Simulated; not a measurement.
# MnB5: what a guessed cell relaxes into

The task: take a trial cell of MnB5 to zero force and stress.

Computed with an electronic-structure code (DFT PBE, scalar-relativistic, plane waves, PAW, unless a step's input says otherwise).

## Step 1: Starting point

The structure is hexagonal, space group P6/mmm (No. 191). The conventional cell has a = 4.253 Å, b = 4.253 Å, c = 3.451 Å, α = 90.00°, β = 90.00°, γ = 120.00°. Around Mn (site symmetry 6/mmm) lie 6 B at 2.13 Å. Around B (site symmetry mmm) lie 8 B at 2.12 to 2.13 Å and 2 Mn at 2.13 Å. B (site symmetry -6m2) is surrounded by 6 B at 2.12 Å.

As a file:

```cif
data_structure
_symmetry_space_group_name_H-M 'P 1'
_symmetry_Int_Tables_number 1
_cell_length_a 4.2530
_cell_length_b 4.2530
_cell_length_c 3.4511
_cell_angle_alpha 90.000
_cell_angle_beta 90.000
_cell_angle_gamma 120.000
_cell_volume 54.06
loop_
_atom_site_label
_atom_site_type_symbol
_atom_site_fract_x
_atom_site_fract_y
_atom_site_fract_z
_atom_site_occupancy
Mn1 Mn 0.00000 0.00000 0.00000 1
B1 B 0.50000 0.00000 0.00000 1
B2 B 0.00000 0.50000 0.00000 1
B3 B 0.50000 0.50000 0.00000 1
B4 B 0.33333 0.66667 0.50000 1
B5 B 0.66667 0.33333 0.50000 1
```

The cell is invented: random cell by space group and Wyckoff sites (P6/mmm, No. 191). Lengths come from tabulated atomic sizes and are only a guess.

## Step 2: Probe: one point on a coarse mesh

Input file input.yaml:

```yaml
crystal:
  lattice:
    - [4.25297092, 0.0, 0.0]
    - [-2.12648546, 3.68318085, 0.0]
    - [0.0, 0.0, 3.45109098]
  atoms:
    - { symbol: Mn, position: [0.0, 0.0, 0.0], spin: 4.0 }
    - { symbol: B, position: [0.5, 0.0, 0.0] }
    - { symbol: B, position: [0.0, 0.5, 0.0] }
    - { symbol: B, position: [0.5, 0.5, 0.0] }
    - { symbol: B, position: [0.33333333, 0.66666667, 0.5] }
    - { symbol: B, position: [0.66666667, 0.33333333, 0.5] }
basis:
  ecutwfc: 420
kpoints:
  mp_grid: { grid: [6, 6, 6] }
hamiltonian:
  xc: pbe
scf:
  occupations: { method: gaussian, width: 0.1 }
  lower_state_search: "off"
output:
  forces: true
  stress: true
  eigenvalues: true
  populations: true
magnetization:
  spin_polarized: true
```

The run is started by

```console
$ dft run input.yaml --threads 1 --pin off --max-ram 2560MiB --backend cpu --events-out ev --progress --plain --runs-dir out
```

Standard output, shortened:

```text
Warning: RAYON_NUM_THREADS=1 ignored (pool sized by the plan → 1); use --threads N
[...]
Pseudopotentials: kind: paw
Pseudopotential: Mn, paw, valence charge 15, recommended cutoff 420 eV (normal), Mn.paw
Pseudopotential: B, paw, valence charge 3, recommended cutoff 420 eV (normal), B.paw
Functional definition: PBE
[...]
Crystal: 6 atoms, lattice volume = 54.059 Å³
Basis set: ecut = 420 eV, 1049 PW (Γ), exchange–correlation on 60×60×48 points (8 copies of the dense FFT grid, shifted against one another)
Bands: 23, of which v1, the nominal top of the filled ones, is band 15 counted from 1 (14 counted from 0)
Symmetry: 24 space group operations
Space group: P6/mmm (ITA 191), of the structure as read, at distance tolerance 3.8e-5 Å
Magnetic group: BNS 191.233 (UNI 1463), of the structure as read, at distance tolerance 3.8e-5 Å
k-points: 28 of 216
[...]
Starting moments: Σ|m| = 4 μB on 1 of 6 sites
[...]
SCF iter   1: F=—  HF=-4672.917293 eV  |F-HF|=—  |Δ(HF+E_count)|=         —  Δρ=8.68e-2 (↑2.82e-2 ↓8.68e-2)  dr2=6.48e0  dr2_m=1.14e0  M=2.644 μB ∫|m|=3.075 μB  β_m=0.30  ethr=3.10e-3  ⟨swp⟩=5.1  Hψ=5125  notcnv=0
[...]
spin-set hold released at iteration 2 (the charge has settled, or the pull on large starting moments outlasts its swing): the magnetisation degrees of freedom join the quasi-Newton model from the next iteration; the mixer history was flushed
[...]
SCF converged after 13 iterations
Magnetization: 2.6566 μB (16.3283 up, 13.6717 down)
Absolute magnetization: 2.9846 μB (∫|ρ↑−ρ↓|, with the PAW one-centre terms)
Spin contamination: 0.1700 ħ² per cell (⟨S²⟩ above its minimum at these occupations)
Per-site moments (μB) at R_I (Å): [(2.371149886236869, 0.8771752512644497), (-0.03665249517093556, 0.8735675549833862), (-0.03665249517093571, 0.8735675549833862), (-0.03665249517093554, 0.8735675549833862), (0.028747843540802488, 0.8735675549833862), (0.02874784354080251, 0.8735675549833862)]
Free energy (F): -4672.145514 eV
[...]
E sigma→0 (E₀):  -4672.141450 eV
Entropy (-TS):   -0.008127 eV (-1.354 meV/atom)
Fermi energy:    11.146447 eV
[...]
--- Forces (eV/Å), atoms counted from 1 ---
  atom   1  Mn     0.00000000     0.00000000     0.00000000
  atom   2  B      0.00000000     0.00000000     0.00000000
  atom   3  B     -0.00000000     0.00000000     0.00000000
  atom   4  B      0.00000000    -0.00000000     0.00000000
  atom   5  B      0.00000000     0.00000000     0.00000000
  atom   6  B      0.00000000    -0.00000000     0.00000000
[...]
--- Stress (GPa, compression-positive) ---
      -20.135474      -0.000000       0.000000
       -0.000000     -20.135474       0.000000
        0.000000       0.000000     -35.928504
  P = ⅓ Tr σ = -25.3998 GPa (-253.998 kbar)
--- Band table (eV; the first three rows and the last of 56) ---
[... band rows left out ...]
[...]
--- Löwdin populations: 6 sites ---
  site symbol       q [e]    m [muB]
     0     Mn     14.1783     2.7508
     1      B      3.2136    -0.0486
     2      B      3.2136    -0.0486
     3      B      3.2136    -0.0486
     4      B      3.0271     0.0267
     5      B      3.0271     0.0267
  spilling = 0.004227 (of n_electrons = 30.000000)
```

Run time: 4.6 s. Hardware: 1 thread of AMD EPYC 7B13 (Zen 3), shared host; peak memory 0.4 GiB.

By site:

| atom | moment in the atom's sphere (μB) | Löwdin electrons |
| --- | --- | --- |
| Mn1 | 2.37 | 14.18 |
| B2 | -0.04 | 3.21 |
| B3 | -0.04 | 3.21 |
| B4 | -0.04 | 3.21 |
| B5 | 0.03 | 3.03 |
| B6 | 0.03 | 3.03 |

From the probe: pressure -25.4 GPa, largest force 0.00 eV/Å, gap on this mesh none (metal). A cheap, loose relaxation comes first.

## Step 3: A loose first relaxation

Changes to input.yaml since step 2:

```diff
@@ -28 +28,6 @@
   spin_polarized: true
+relax:
+  adjacent_minimum: "off"
+  f_tol: 0.04
+  max_steps: 70
+  cell: { stress_tol: 0.4 }
```

The run is started by

```console
$ dft run input.yaml --threads 1 --pin off --max-ram 2560MiB --backend cpu --events-out ev --progress --plain --runs-dir out
```

Standard output:

```text
Warning: RAYON_NUM_THREADS=1 ignored (pool sized by the plan → 1); use --threads N
Engine: dft, x86_64-unknown-linux-gnu
[... 4 set-up lines as earlier in the session ...]
  parameter kappa = 0.804
  parameter beta = 0.06672455060314922
  exchange = pbe_x(kappa = kappa, mu = beta*pi^2/3)
  correlation = pbe_c(beta = beta)
Crystal: 6 atoms, lattice volume = 54.059 Å³
Basis set: ecut = 420 eV, 1049 PW (Γ), exchange–correlation on 60×60×48 points (8 copies of the dense FFT grid, shifted against one another)
Bands: 23, of which v1, the nominal top of the filled ones, is band 15 counted from 1 (14 counted from 0)
[... 2 set-up lines as earlier in the session ...]
Magnetic group: BNS 191.233 (UNI 1463), of the structure as read, at distance tolerance 3.8e-5 Å
k-points: 28 of 216
Non-local potential: Mn, projectors of the file, l = 0: 3, l = 1: 2, l = 2: 3, l = 3: 1
Non-local potential: B, projectors of the file, l = 0: 2, l = 1: 2, l = 2: 1
PAW form: soft (Blöchl's): semilocal exchange-correlation on the pseudo side does not see the compensation charge
PAW one-centre angular grid: Mn, 590 points (default); XC on 64 Gauss nodes
PAW one-centre angular grid: B, 110 points (default); XC on 64 Gauss nodes
Initial density: superposition of atomic densities (chi_scale 0.1, normalization cell, long waves kept (reshape's long-wave potential 0.00 eV rms))
Starting moments: Σ|m| = 4 μB on 1 of 6 sites
Initial wavefunctions: pseudopotential atomic-orbital guess
Functional: x = pbe(κ = 0.804, μ = 0.2195149727645171), c = pbe(β = 0.06672455060314922)
SCF iter   1: F=—  HF=-4672.917292 eV  |F-HF|=—  |Δ(HF+E_count)|=         —  Δρ=8.68e-2 (↑2.82e-2 ↓8.68e-2)  dr2=6.48e0  dr2_m=1.14e0  M=2.644 μB ∫|m|=3.075 μB  β_m=0.30  ethr=3.10e-3  ⟨swp⟩=5.1  Hψ=5125  notcnv=0
preconditioner: auto → none  [metal: Δε(μ)=0.023 eV  Ē_g=8.747 eV  σ=0.100 eV  W_gap=0.13  n_scr=8 (ndim 8)  ℏωp=23.7 eV  f_vac=0.000  D(μ)=2.53/eV (n_scr^D=20)  sad-step TF]
SCF iter   2: F=—  HF=-4672.351171 eV  |F-HF|=—  |Δ(HF+E_count)|=   5.66e-1  Δρ=5.64e-2 (↑5.64e-2 ↓3.33e-2)  dr2=1.48e0  dr2_m=7.76e-1  M=2.903 μB ∫|m|=3.349 μB  β_m=0.30  ethr=3.10e-3  ⟨swp⟩=3.1  Hψ=2725  notcnv=0  defer=113
Mixer restart at iter 2: flushing history
spin-set hold released at iteration 2 (the charge has settled, or the pull on large starting moments outlasts its swing): the magnetisation degrees of freedom join the quasi-Newton model from the next iteration; the mixer history was flushed
SCF iter   3: F=—  HF=-4672.149039 eV  |F-HF|=—  |Δ(HF+E_count)|=   2.02e-1  Δρ=4.93e-2 (↑1.97e-2 ↓4.93e-2)  dr2=1.15e0  dr2_m=5.21e-1  M=2.732 μB ∫|m|=3.184 μB  β_m=0.37  ethr=3.10e-3  ⟨swp⟩=2.3  Hψ=2236  notcnv=0  defer=113
SCF iter   4: F=—  HF=-4672.507643 eV  |F-HF|=—  |Δ(HF+E_count)|=   3.59e-1  Δρ=6.57e-2 (↑6.57e-2 ↓1.91e-2)  dr2=4.01e0  dr2_m=3.27e-1  M=2.837 μB ∫|m|=3.233 μB  β_m=0.10  ethr=3.10e-3  ⟨swp⟩=3.3  Hψ=2584  notcnv=0  defer=111  recentre
SCF iter   5: F=—  HF=-4672.085600 eV  |F-HF|=—  |Δ(HF+E_count)|=   4.22e-1  Δρ=2.58e-2 (↑2.58e-2 ↓2.47e-2)  dr2=1.18e-1  dr2_m=2.90e-1  M=2.779 μB ∫|m|=3.219 μB  β_m=0.23  ethr=3.10e-3  ⟨swp⟩=2.2  Hψ=2101  notcnv=0  defer=103
SCF iter   6: F=—  HF=-4672.134718 eV  |F-HF|=—  |Δ(HF+E_count)|=   4.91e-2  Δρ=1.31e-2 (↑7.29e-3 ↓1.31e-2)  dr2=3.45e-2  dr2_m=4.99e-2  M=2.664 μB ∫|m|=3.075 μB  β_m=0.28  ethr=3.92e-4  ⟨swp⟩=2.4  Hψ=2476  notcnv=0  defer=113
SCF iter   7: F=—  HF=-4672.144376 eV  |F-HF|=—  |Δ(HF+E_count)|=   9.66e-3  Δρ=6.31e-3 (↑3.48e-3 ↓6.31e-3)  dr2=9.88e-3  dr2_m=1.07e-2  M=2.654 μB ∫|m|=3.040 μB  β_m=0.64  ethr=1.15e-4  ⟨swp⟩=1.9  Hψ=1415  notcnv=0  defer=113
SCF iter   8: F=—  HF=-4672.145477 eV  |F-HF|=—  |Δ(HF+E_count)|=   1.10e-3  Δρ=2.63e-3 (↑7.77e-4 ↓2.63e-3)  dr2=3.23e-3  dr2_m=1.37e-3  M=2.656 μB ∫|m|=3.002 μB  β_m=0.69  ethr=3.29e-5  ⟨swp⟩=2.3  Hψ=1665  notcnv=0  defer=113
SCF iter   9: F=—  HF=-4672.145504 eV  |F-HF|=—  |Δ(HF+E_count)|=   2.72e-5  Δρ=3.24e-4 (↑1.52e-4 ↓3.24e-4)  dr2=5.81e-5  dr2_m=1.70e-5  M=2.657 μB ∫|m|=2.988 μB  β_m=0.80  ethr=1.08e-5  ⟨swp⟩=1.5  Hψ=1329  notcnv=0  defer=113
SCF iter  10: F=—  HF=-4672.145512 eV  |F-HF|=—  |Δ(HF+E_count)|=   8.45e-6  Δρ=1.13e-4 (↑6.62e-5 ↓1.13e-4)  dr2=7.31e-6  dr2_m=3.51e-6  M=2.656 μB ∫|m|=2.986 μB  β_m=0.80  ethr=1.94e-7  ⟨swp⟩=2.5  Hψ=1875  notcnv=0  defer=113
SCF iter  11: F=—  HF=-4672.145514 eV  |F-HF|=—  |Δ(HF+E_count)|=   1.23e-6  Δρ=1.77e-5 (↑1.77e-5 ↓1.74e-5)  dr2=2.48e-7  dr2_m=9.63e-8  M=2.657 μB ∫|m|=2.985 μB  β_m=0.82  ethr=2.44e-8  ⟨swp⟩=2.0  Hψ=1722  notcnv=0  defer=113
SCF iter  12: F=—  HF=-4672.145514 eV  |F-HF|=—  |Δ(HF+E_count)|=   7.70e-8  Δρ=7.47e-6 (↑6.18e-6 ↓7.47e-6)  dr2=1.07e-7  dr2_m=1.02e-8  M=2.657 μB ∫|m|=2.985 μB  β_m=0.69  ethr=3.33e-10  ⟨swp⟩=9.1  Hψ=5864  notcnv=0
SCF iter  13: F=-4672.145514 eV  HF=-4672.145514 eV  |F-HF|=1.67e-8  |Δ(HF+E_count)|=   2.07e-8  Δρ=4.40e-6 (↑4.40e-6 ↓2.47e-6)  dr2=1.96e-8  dr2_m=1.35e-9  M=2.657 μB ∫|m|=2.985 μB  ethr=3.33e-10  ⟨swp⟩=3.3  Hψ=3242  notcnv=0
SCF 1 converged in 13 iterations: F = -4672.145514 eV  dr2 = 1.96e-8
relax step   1: F+E_penalty+E_count = -4672.14551372 eV  Δ(F+E_penalty+E_count) = +0.000e0 eV  max|allowed force component| = 2.220e-16 eV/Å  Δτ_max = 0.0000 Å  P = -25.400 GPa  Ω = 54.059 Å³  (13 SCF iters, dr2 threshold 1.00e-7 eV, accepted)
[... from here on, the SCF cycles and remarks between the steps are left out ...]
relax step   2: F+E_penalty+E_count = -4672.90914040 eV  Δ(F+E_penalty+E_count) = -7.636e-1 eV  max|allowed force component| = 2.220e-16 eV/Å  Δτ_max = 0.0000 Å  P = -19.663 GPa  Ω = 49.896 Å³  energy of the carried Pulay correction = +5.420e-3 eV  (10 SCF iters, dr2 threshold 6.00e-7 eV, accepted)
relax step   3: F+E_penalty+E_count = -4673.46602961 eV  Δ(F+E_penalty+E_count) = -5.569e-1 eV  max|allowed force component| = 2.035e-16 eV/Å  Δτ_max = 0.0000 Å  P = -9.446 GPa  Ω = 46.601 Å³  energy of the carried Pulay correction = +1.002e-2 eV  (11 SCF iters, dr2 threshold 6.00e-7 eV, accepted)
relax step   4: F+E_penalty+E_count = -4673.71222839 eV  Δ(F+E_penalty+E_count) = -2.462e-1 eV  max|allowed force component| = 3.084e-17 eV/Å  Δτ_max = 0.0000 Å  P = +1.718 GPa  Ω = 43.864 Å³  energy of the carried Pulay correction = +1.408e-2 eV  (11 SCF iters, dr2 threshold 6.00e-7 eV, accepted)
relax step   5: F+E_penalty+E_count = -4673.71944275 eV  Δ(F+E_penalty+E_count) = -7.214e-3 eV  max|allowed force component| = 1.449e-16 eV/Å  Δτ_max = 0.0000 Å  P = +2.949 GPa  Ω = 43.646 Å³  energy of the carried Pulay correction = +1.441e-2 eV  (8 SCF iters, dr2 threshold 6.00e-7 eV, accepted)
relax step   6: F+E_penalty+E_count = -4673.72459845 eV  Δ(F+E_penalty+E_count) = -5.156e-3 eV  max|allowed force component| = 1.480e-16 eV/Å  Δτ_max = 0.0000 Å  P = +0.628 GPa  Ω = 44.084 Å³  energy of the carried Pulay correction = +1.373e-2 eV  (8 SCF iters, dr2 threshold 6.00e-7 eV, accepted)
relax step   7: F+E_penalty+E_count = -4673.72472215 eV  Δ(F+E_penalty+E_count) = -1.237e-4 eV  max|allowed force component| = 2.220e-16 eV/Å  Δτ_max = 0.0000 Å  P = +0.031 GPa  Ω = 44.202 Å³  energy of the carried Pulay correction = +1.356e-2 eV  (6 SCF iters, dr2 threshold 6.00e-7 eV, accepted)
relax step   8: F+E_penalty+E_count = -4673.71902702 eV  Δ(F+E_penalty+E_count) = +5.695e-3 eV  max|allowed force component| = 1.850e-16 eV/Å  Δτ_max = 0.0000 Å  P = -0.117 GPa  Ω = 44.202 Å³  stress off target by 1.67e-1 GPa  SCF on the basis re-selected at this cell (its energy is not comparable with the rows above)  (6 SCF iters)
basis re-selected at this cell: Δ(F+E_penalty+E_count) = +5.695e-3 eV, ΔP = -0.148 GPa vs the last step (what re-selecting the basis moved, of the pressure what is left beyond the Pulay correction that the steps carried, after the strain that the cell walked since its last selection, with what the two solves' SCF thresholds leave and, on support functions, any second-order correction that the steps lacked; it is no measure of the basis error at this ecutwfc). The dense FFT grid was sized anew with the basis: this SCF ran on 30×30×20 points, the steps before it on 30×30×24, so part of this shift can come from that change (see relax.cell in the input reference). This SCF's stress stands 1.67e-1 GPa from its target on what of the cell is left free (relax.cell.stress_tol is 4.00e-1 GPa) and its largest allowed force component is 1.85e-16 eV/Å (relax.f_tol is 4.00e-2 eV/Å): within both
SCF converged after 6 iterations
Magnetization: 2.0241 μB (16.0120 up, 13.9880 down)
Absolute magnetization: 2.3295 μB (∫|ρ↑−ρ↓|, with the PAW one-centre terms)
Spin contamination: 0.1049 ħ² per cell (⟨S²⟩ above its minimum at these occupations)
Per-site moments (μB) at R_I (Å): [(1.8761852151593414, 0.8619327526475938), (-0.026928734196329074, 0.781638587852829), (-0.026928734196328897, 0.781638587852829), (-0.026928734196329025, 0.7816385878528291), (0.010597242748371632, 0.781638587852829), (0.010597242748371621, 0.781638587852829)]
Free energy (F): -4673.719027 eV
Harris-Foulkes:  -4673.719027 eV  (|F-HF|=1.56e-10)
Internal energy: -4673.709240 eV  (E = F + TS)
E sigma→0 (E₀):  -4673.714134 eV
Entropy (-TS):   -0.009787 eV (-1.631 meV/atom)
Fermi energy:    14.044666 eV
--- Per-component energies (eV) ---
  E_band       = -156.100506
  E_kinetic    = 551.187384
  E_local      = -2362.590049  (includes V_loc(G=0)·N_el)
  E_nonlocal   = 300.516998
  E_hartree    = 1003.794122
  E_xc         = -275.777632
  E_vxc        = -338.406852  (∫ρ·V_xc dr)
  E_paw        = -1694.071844  (= ΣΔE_a)
  E_vpaw       = -314.395115  (= ΣTr[D̂ρ^β])
  E_aug_tail   = -0.000024  (compensation charges beyond the density's cutoff)
  E_ewald      = -2196.768196
  E_smearing   = -0.009787  (= −TS)
  E_closure    = 0.000000  (closes the sum)
  Σ components = -4673.719027   (vs F -4673.719027, Δ=0.00e0)
--- Forces (eV/Å), atoms counted from 1 ---
  atom   1  Mn     0.00000000    -0.00000000     0.00000000
  atom   2  B     -0.00000000     0.00000000     0.00000000
  atom   3  B     -0.00000000    -0.00000000     0.00000000
  atom   4  B      0.00000000    -0.00000000     0.00000000
  atom   5  B     -0.00000000    -0.00000000     0.00000000
  atom   6  B     -0.00000000     0.00000000    -0.00000000
  max |Σ_I F_I| component: 7.40e-17 eV/Å
--- Stress (GPa, compression-positive) ---
       -0.091532      -0.000000      -0.000000
       -0.000000      -0.091532      -0.000000
       -0.000000      -0.000000      -0.167065
  P = ⅓ Tr σ = -0.1167 GPa (-1.167 kbar)
--- Band table (eV; the first three rows and the last of 56) ---
  k-point 0 ↑: bands = ["-66.1132", "-34.9267", "-34.9267", "-34.8824", "-2.4345", "3.8650", "5.9009", "5.9009", "8.3937", "8.3937", "8.5197", "10.9895", "12.4614", "12.4614", "13.5329", "13.5329", "15.9282", "15.9656", "17.5935", "17.5935", "18.2063", "20.8060", "20.8060"]
  k-point 1 ↑: bands = ["-66.1117", "-34.9249", "-34.9249", "-34.9006", "-2.0611", "4.0616", "6.2344", "6.2344", "6.5266", "8.7091", "8.7091", "11.9525", "12.2589", "12.2589", "12.7597", "12.7597", "14.4581", "16.5265", "17.0581", "17.0581", "19.8301", "19.9743", "19.9743"]
  k-point 2 ↑: bands = ["-66.1087", "-34.9368", "-34.9213", "-34.9213", "-0.9699", "3.6389", "4.5252", "7.2139", "7.2139", "9.5785", "9.5785", "10.8801", "10.8801", "11.6806", "11.6806", "12.3949", "13.1684", "16.6109", "16.6109", "17.4736", "18.1058", "18.1058", "22.0245"]
  k-point 27 ↓: bands = ["-63.8689", "-32.8943", "-32.8943", "-32.4427", "2.2658", "2.2658", "3.8026", "3.8026", "6.6886", "7.1092", "10.8966", "10.8966", "14.0853", "14.0853", "15.4410", "15.4410", "15.7756", "16.6160", "16.6160", "17.5331", "18.0910", "19.5397", "20.1554"]
--- Relaxed structure (7 steps of the walk, 7 accepted, 1 SCFs on fresh bases) ---
  F+E_penalty+E_count = -4673.71902702 eV   max|allowed force component| = 1.850e-16 eV/Å   (the final SCF, on the basis selected at the relaxed cell)
  cell:  # Å, volume = 44.2016 Å³
    - [4.179067891624698, 0.0, 0.0]
    - [-2.089533945812349, 3.619178958286862, 0.0]
    - [0.0, 0.0, 2.9224589497748896]
  atoms:
    - { symbol: Mn, position: [-5.7613345475149895e-36, -1.0893719884264337e-35, 0.0] }
    - { symbol: B, position: [0.5, -5.88260873750274e-35, 0.0] }
    - { symbol: B, position: [-2.7755575615628914e-17, 0.49999999999999994, 0.0] }
    - { symbol: B, position: [0.5, 0.49999999999999994, 0.0] }
    - { symbol: B, position: [0.33333333333333326, 0.6666666666666665, 0.5] }
    - { symbol: B, position: [0.6666666666666666, 0.33333333333333326, 0.5] }
--- Löwdin populations: 6 sites ---
  site symbol       q [e]    m [muB]
     0     Mn     14.2924     2.1621
     1      B      3.1767    -0.0451
     2      B      3.1767    -0.0451
     3      B      3.1767    -0.0451
     4      B      3.0161     0.0001
     5      B      3.0161     0.0001
  spilling = 0.004843 (of n_electrons = 30.000000)
```

Wall time 31 s (1 thread of AMD EPYC 7B13 (Zen 3), shared host); peak memory 0.42 GiB.

The steps of the relaxation:

```
step  energy from step 1 (eV/cell)  largest force component (eV/Å)  pressure (GPa)  volume (Å³)
   1                        0.0000                          0.0000          -25.40        54.06
   2                       -0.7636                          0.0000          -19.66        49.90
   3                       -1.3205                          0.0000           -9.45        46.60
   4                       -1.5667                          0.0000            1.72        43.86
   5                       -1.5739                          0.0000            2.95        43.65
   6                       -1.5791                          0.0000            0.63        44.08
   7                       -1.5792                          0.0000            0.03        44.20
   8                       -1.5735                          0.0000           -0.12        44.20
```

Step 1 is the start. Step 8 repeats the geometry before it on a plane-wave basis chosen anew for that cell, so its energy need not be comparable with the rows above.

|  | before | after | change |
| --- | --- | --- | --- |
| a (Å) | 4.253 | 4.179 | -1.7 % |
| b (Å) | 4.253 | 4.179 | -1.7 % |
| c (Å) | 3.451 | 2.922 | -15.3 % |
| volume (Å³/atom) | 9.01 | 7.37 | -18.2 % |
| shortest distance (Å) | 2.118 | 1.895 | -10.5 % |
| space group (0.01 Å) | P6/mmm | P6/mmm | same |

Forces and stress were held to the start's 24 operations: a distortion of lower symmetry was not tested.

Site by site:

| atom | moment in the atom's sphere (μB) | Löwdin electrons |
| --- | --- | --- |
| Mn1 | 1.88 | 14.29 |
| B2 | -0.03 | 3.18 |
| B3 | -0.03 | 3.18 |
| B4 | -0.03 | 3.18 |
| B5 | 0.01 | 3.02 |
| B6 | 0.01 | 3.02 |

(Part 1 of 2 ends here.)
